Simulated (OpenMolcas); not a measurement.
# GaHCl2O (SMILES [OH][Ga]([Cl])[Cl]): a chain of runs

Wanted: a single-point energy (HF/ANO-RCC-MB), then a single-point energy (CASSCF(2,2)/ANO-RCC-VDZP), then an energy scan (CASPT2(2,2)/ANO-RCC-VDZP), then an energy scan (SC-NEVPT2(2,2)/ANO-RCC-VDZP), then the energy along one coordinate (MC-PDFT[tPBE](2,2)/ANO-RCC-VDZP) of GaHCl2O. 

The calculation is run with OpenMolcas 26.06.

**1. Starting point**

The species is GaHCl2O (5 atoms), meant as a singlet with charge 0. SMILES: `[OH][Ga]([Cl])[Cl]`. The coordinates come from a PBE0-D4/def2-TZVP relaxation.

Bond lengths: O1–Ga2 1.765 Å, Ga2–Cl3 2.109 Å, Ga2–Cl4 2.123 Å, O1–H5 0.961 Å. Angles: O1–Ga2–Cl3 118.8°, O1–Ga2–Cl4 120.6°, Cl3–Ga2–Cl4 120.6°, Ga2–O1–H5 112.9°.

**2. The energy at HF/ANO-RCC-MB (DKH2) (run 1)**

mol.xyz

```xyz
5

O      0.254500     1.354600     0.245900
Ga     0.118500    -0.394500     0.056800
Cl     1.500000    -1.634900     1.057700
Cl    -1.407900    -1.236300    -1.155800
H     -0.415200     1.837400    -0.246000
```

step1.inp

```
&gateway
 coord = mol.xyz
 basis = ANO-RCC-MB
 group = NoSym

&seward

&scf
 prorbitals = 0

&localisation
 occupied
 freeze
 pipek-mezey

&localisation
 fileorb = $Project.LocOrb
 virtual
 pipek-mezey
```

Run with:

```
$ export MOLCAS_MEM=1860
$ pymolcas step1.inp > step1.log
```

Log:

```text
--- Start Module: gateway ---
[...]
--- Stop Module: gateway /rc=_RC_ALL_IS_WELL_ ---
[...]
      Basis functions           42
[...]
       Convergence after  10 Iterations
[...]
::    Total SCF energy                              -2939.4733844473
[...]
      Total spin, S                                     0.0000000000
[...]
      Total electronic charge=   74.000000
      Total            charge=   -0.000000
[...]
      Dipole Moment (debye):
      Origin of the operator (angstrom)=    0.0965   -0.6677    0.0268
                   X= -1.0229E+00               Y=  1.6340E+00               Z= -7.0874E-01           Total=  2.0539E+00
      Quadrupole Moment (debye*angstrom):
[...]
--- Start Module: localisation ---
[...]
--- Stop Module: localisation /rc=_RC_ALL_IS_WELL_ ---
--- Start Module: localisation ---
[...]
--- Stop Module: localisation /rc=_RC_ALL_IS_WELL_ ---
[...]
```

Run time: 3.9 s. Hardware: 1 thread of Intel Xeon 6975P-C (Granite Rapids), shared host; peak memory 0.39 GiB.

**3. A single-point energy at CASSCF(2,2)/ANO-RCC-VDZP (DKH2, RICD fitting) (run 2)**

mol.xyz is that of step 2.

step2.input

```
* Cl2GaHO CASSCF

&GATEWAY
  COORD=mol.xyz
  BASIS=ANO-RCC-MB
  GROUP=NoSym

&SEWARD

&RASSCF
  FILEORB=$CurrDir/step1.LocOrb
  ALTER=2
  1 29 37
  1 38 42
  SPIN=1
  NACTEL=2 0 0
  INACTIVE=36
  RAS2=2
  ORBLISTING=Nothing
>>> COPY $Project.RunFile RUNFIL1
>>> COPY $Project.RasOrb INPORB

&GATEWAY
  COORD=mol.xyz
  BASIS=ANO-RCC-VDZP
  GROUP=NoSym
  RICD

&SEWARD
>>> COPY $Project.RunFile RUNFIL2

&EXPBAS

&RASSCF
  FILEORB=$Project.ExpOrb
  SPIN=1
  NACTEL=2 0 0
  INACTIVE=36
  RAS2=2
  ORBLISTING=Nothing
```

Run with:

```
$ export MOLCAS_MEM=1860
$ pymolcas step2.input > step2.log
```

Log:

```text
--- Start Module: gateway ---
[...]
--- Stop Module: gateway /rc=_RC_ALL_IS_WELL_ ---
[...]
      Basis functions           42
[...]
      Number of active orbitals                  2
[...]
      Spin quantum number                      0.0
[...]
      Active orbitals                            2
[...]
      Number of CSFs                             3
[...]
      Number of root(s) required                 1
[...]
      Convergence after 11 iterations
[...]
      printout of CI-coefficients larger than  0.05 for root  1
      energy=   -2939.492060
      conf/sym  11     Coeff  Weight
             1  20   0.99465 0.98932
             3  02  -0.10332 0.01068
      Natural orbitals and occupation numbers for root  1
      sym 1:   1.978649   0.021351
      ************************************************************************************************************************
      *                                                    Final results                                                     *
[...]
::    RASSCF root number  1 Total energy:  -2939.49205981
[...]
      Basis functions           82
[...]
--- Start Module: expbas ---
[...]
--- Stop Module: expbas /rc=_RC_ALL_IS_WELL_ ---
--- Start Module: rasscf ---
[...]
      Convergence after 17 iterations
[...]
      Natural orbitals and occupation numbers for root  1
      sym 1:   1.980968   0.019032
      ************************************************************************************************************************
      *                                                    Final results                                                     *
[...]
::    RASSCF root number  1 Total energy:  -2939.68440115
[...]
      Total electronic charge=   74.000000
      Total            charge=   -0.000000
[...]
      Dipole Moment (debye):
      Origin of the operator (angstrom)=    0.0965   -0.6677    0.0268
                   X= -9.8536E-01               Y=  7.6473E-01               Z= -7.2178E-01           Total=  1.4411E+00
      Quadrupole Moment (debye*angstrom):
[...]
--- Stop Module: rasscf /rc=_RC_ALL_IS_WELL_ ---
[...]
```

Wall time 11 s (1 thread of Intel Xeon 6975P-C (Granite Rapids), shared host); peak memory 0.39 GiB.

**4. An energy scan at CASPT2(2,2)/ANO-RCC-VDZP (DKH2, RICD fitting, ipea shift 0.25 Eh, pt2 variant SS) (run 3)**

step3.inp

```
>>> COPY $CurrDir/step2.RasOrb $Project.RasOrb
>>> ForEach K in (1, 2, 3, 4, 5, 6, 7, 8, 9)

&gateway
 coord
 $CurrDir/point$K.xyz
 basis
 ANO-RCC-VDZP
 group
 NoSym
 ricd

&seward

&rasscf
 fileorb
 $Project.RasOrb
 spin
 1
 nactel
 2 0 0
 inactive
 36
 ras2
 2
 orblisting
 Nothing

&caspt2
 imaginary
 0.2
 frozen
 20
>>> EndDo
```

Run with:

```
$ export MOLCAS_MEM=1860
$ pymolcas step3.inp > step3.log
```

Log:

```text
[...]
      Basis functions           82
[...]
      Number of active orbitals                  2
[...]
      Spin quantum number                      0.0
[...]
      Active orbitals                            2
[...]
      Number of CSFs                             3
[...]
      Number of root(s) required                 1
[...]
      Convergence after 13 iterations
[...]
      Natural orbitals and occupation numbers for root  1
      sym 1:   1.987243   0.012757
      ************************************************************************************************************************
      *                                                    Final results                                                     *
[...]
::    RASSCF root number  1 Total energy:  -2939.67187033
[...]
::    CASPT2 Root  1     Total energy:  -2940.39284795
[...]
      Convergence after 14 iterations
[...]
      Natural orbitals and occupation numbers for root  1
      sym 1:   1.980970   0.019030
      ************************************************************************************************************************
      *                                                    Final results                                                     *
[...]
      Convergence after 15 iterations
[...]
      Natural orbitals and occupation numbers for root  1
      sym 1:   1.804207   0.195793
      ************************************************************************************************************************
      *                                                    Final results                                                     *
[...]
      Convergence after 14 iterations
[...]
      Natural orbitals and occupation numbers for root  1
      sym 1:   1.624061   0.375939
      ************************************************************************************************************************
      *                                                    Final results                                                     *
[...]
      Convergence after 12 iterations
[...]
      Natural orbitals and occupation numbers for root  1
      sym 1:   1.375479   0.624521
      ************************************************************************************************************************
      *                                                    Final results                                                     *
[...]
::    RASSCF root number  1 Total energy:  -2939.52521678
[...]
::    CASPT2 Root  1     Total energy:  -2940.22446408
[...]
      Convergence after 10 iterations
[...]
::    RASSCF root number  1 Total energy:  -2939.51898790
[...]
::    CASPT2 Root  1     Total energy:  -2940.21432945
[...]
```

Wall time 65 s (1 thread of Intel Xeon 6975P-C (Granite Rapids), shared host); peak memory 0.24 GiB.

The scan, from its lowest point:

```csv
H5–O1 (Å),energy (kJ/mol)
0.865,36.5
0.961,0.0
1.057,14.4
1.201,79.3
1.393,188.3
1.634,311.7
1.922,413.4
2.306,478.6
2.883,505.2
```

**5. An energy scan at SC-NEVPT2(2,2)/ANO-RCC-VDZP (DKH2, RICD fitting, pt2 variant SC-NEVPT2) (run 4)**

step4.inp

```
* Cl2GaHO NEVPT2
>>> COPY $CurrDir/step2.RasOrb $Project.RasOrb
>>> ForEach K in (1, 2, 3, 4, 5, 6, 7, 8, 9)

&gateway
  coord = $CurrDir/point$K.xyz
  basis = ANO-RCC-VDZP
  group = NoSym
  ricd

&seward

&rasscf
  fileorb = $Project.RasOrb
  spin = 1
  nactel = 2 0 0
  inactive = 36
  ras2 = 2
  orblisting = Nothing

&caspt2
  sc-nevpt2
  frozen = 20
>>> EndDo
```

Run with:

```
$ export MOLCAS_MEM=1860
$ pymolcas step4.inp > step4.log
```

Log:

```text
[...]
      Basis functions           82
[...]
      Number of active orbitals                  2
[...]
      Spin quantum number                      0.0
[...]
      Active orbitals                            2
[...]
      Number of CSFs                             3
[...]
      Number of root(s) required                 1
[...]
      Convergence after 13 iterations
[...]
      printout of CI-coefficients larger than  0.05 for root  1
      energy=   -2939.671870
      conf/sym  11     Coeff  Weight
             1  20   0.99681 0.99362
             3  02  -0.07987 0.00638
      Natural orbitals and occupation numbers for root  1
      sym 1:   1.987243   0.012757
      ************************************************************************************************************************
      *                                                    Final results                                                     *
[...]
::    RASSCF root number  1 Total energy:  -2939.67187033
[...]
      E2 (Variational):          -0.7205665768
[...]
::    SC-NEVPT2 Root  1     Total energy:  -2940.39235546
[...]
      Convergence after 14 iterations
[...]
      Natural orbitals and occupation numbers for root  1
      sym 1:   1.980970   0.019030
      ************************************************************************************************************************
      *                                                    Final results                                                     *
[...]
      Convergence after 15 iterations
[...]
      Natural orbitals and occupation numbers for root  1
      sym 1:   1.804207   0.195793
      ************************************************************************************************************************
      *                                                    Final results                                                     *
[...]
      Convergence after 14 iterations
[...]
      Natural orbitals and occupation numbers for root  1
      sym 1:   1.624061   0.375939
      ************************************************************************************************************************
      *                                                    Final results                                                     *
[...]
      Convergence after 12 iterations
[...]
::    RASSCF root number  1 Total energy:  -2939.52521678
[...]
::    SC-NEVPT2 Root  1     Total energy:  -2940.22010137
[...]
      Convergence after 10 iterations
[...]
::    RASSCF root number  1 Total energy:  -2939.51898790
[...]
      E2 (Variational):          -0.6912222986
[...]
      Reference weight:           0.81845
[...]
::    SC-NEVPT2 Root  1     Total energy:  -2940.21021020
[...]
```

Wall time 64 s (1 thread of Intel Xeon 6975P-C (Granite Rapids), shared host); peak memory 0.24 GiB.

The scan, from its lowest point:

```csv
H5–O1 (Å),energy (kJ/mol)
0.865,39.7
0.961,0.0
1.057,11.5
1.201,74.3
1.393,185.2
1.634,315.7
1.922,424.5
2.306,492.0
2.883,517.9
```

**6. The energy along one coordinate at MC-PDFT[tPBE](2,2)/ANO-RCC-VDZP (DKH2, RICD fitting) (run 5)**

step5.input

```
* Cl2GaHO MC-PDFT
>>> COPY $CurrDir/step2.RasOrb $Project.RasOrb
>>> ForEach K in (1, 2, 3, 4, 5, 6, 7, 8, 9)
&GATEWAY
Coord=$CurrDir/point$K.xyz
Basis=ANO-RCC-VDZP
Group=NoSym
RICD
&SEWARD
&RASSCF
FileOrb=$Project.RasOrb
Spin=1
Nactel=2 0 0
Inactive=36
Ras2=2
OrbListing=Nothing
&MCPDFT
KSDFT=T:PBE
>>> EndDo
```

Run with:

```
$ export MOLCAS_MEM=1860
$ pymolcas step5.input > step5.log
```

Log:

```text
--- Start Module: gateway ---
[...]
      Basis functions           82
[...]
      Number of active orbitals                  2
[...]
      Spin quantum number                      0.0
[...]
      Active orbitals                            2
[...]
      Number of CSFs                             3
[...]
      Number of root(s) required                 1
[...]
      Convergence after 13 iterations
[...]
      printout of CI-coefficients larger than  0.05 for root  1
      energy=   -2939.671870
      conf/sym  11     Coeff  Weight
             1  20   0.99681 0.99362
             3  02  -0.07987 0.00638
      Natural orbitals and occupation numbers for root  1
      sym 1:   1.987243   0.012757
      ************************************************************************************************************************
      *                                                    Final results                                                     *
[...]
::    RASSCF root number  1 Total energy:  -2939.67187033
[...]
::    MCPDFT root number  1 Total energy:  -2942.36788062
[...]
      Convergence after 14 iterations
[...]
      Natural orbitals and occupation numbers for root  1
      sym 1:   1.980970   0.019030
      ************************************************************************************************************************
      *                                                    Final results                                                     *
[...]
      Convergence after 15 iterations
[...]
      Natural orbitals and occupation numbers for root  1
      sym 1:   1.804207   0.195793
      ************************************************************************************************************************
      *                                                    Final results                                                     *
[...]
      Convergence after 14 iterations
[...]
      Natural orbitals and occupation numbers for root  1
      sym 1:   1.624061   0.375939
      ************************************************************************************************************************
      *                                                    Final results                                                     *
[...]
      Convergence after 12 iterations
[...]
::    RASSCF root number  1 Total energy:  -2939.52521678
[...]
::    MCPDFT root number  1 Total energy:  -2942.19127541
[...]
      Convergence after 10 iterations
[...]
::    RASSCF root number  1 Total energy:  -2939.51898790
[...]
      Total electronic charge=   74.000000
      Total            charge=   -0.000000
[...]
::    MCPDFT root number  1 Total energy:  -2942.18083346
[...]
```

Run time: 62 s. Hardware: 1 thread of Intel Xeon 6975P-C (Granite Rapids), shared host; peak memory 0.24 GiB.

The scan, from its lowest point:

```csv
H5–O1 (Å),energy (kJ/mol)
0.865,36.4
0.961,0.0
1.057,14.1
1.201,78.5
1.393,188.4
1.634,316.9
1.922,427.6
2.306,500.1
2.883,527.5
```

**7. Results**

| quantity | value |
| --- | --- |
| run 1, HF/ANO-RCC-MB: total energy | -2939.47338 Eh |
| run 1, HF/ANO-RCC-MB: dipole moment | 2.05 D |
| run 1, HF/ANO-RCC-MB: HOMO energy | -13.07 eV |
| run 1, HF/ANO-RCC-MB: LUMO energy | 1.19 eV |
| run 1, HF/ANO-RCC-MB: HOMO–LUMO gap | 14.26 eV |
| run 2, CASSCF(2,2)/ANO-RCC-VDZP: total energy | -2939.68440 Eh |
| run 2, CASSCF(2,2)/ANO-RCC-VDZP: dipole moment (CASSCF density) | 1.44 D |
| run 3, CASPT2(2,2)/ANO-RCC-VDZP: lowest energy of the scan | -2940.40675 Eh |
| run 4, SC-NEVPT2(2,2)/ANO-RCC-VDZP: lowest energy of the scan | -2940.40748 Eh |
| run 5, MC-PDFT[tPBE](2,2)/ANO-RCC-VDZP: lowest energy of the scan | -2942.38174 Eh |

Mulliken charges (run 2, CASSCF(2,2)/ANO-RCC-VDZP) run from -0.69 on O1 to +1.60 on Ga2; they depend strongly on the basis.
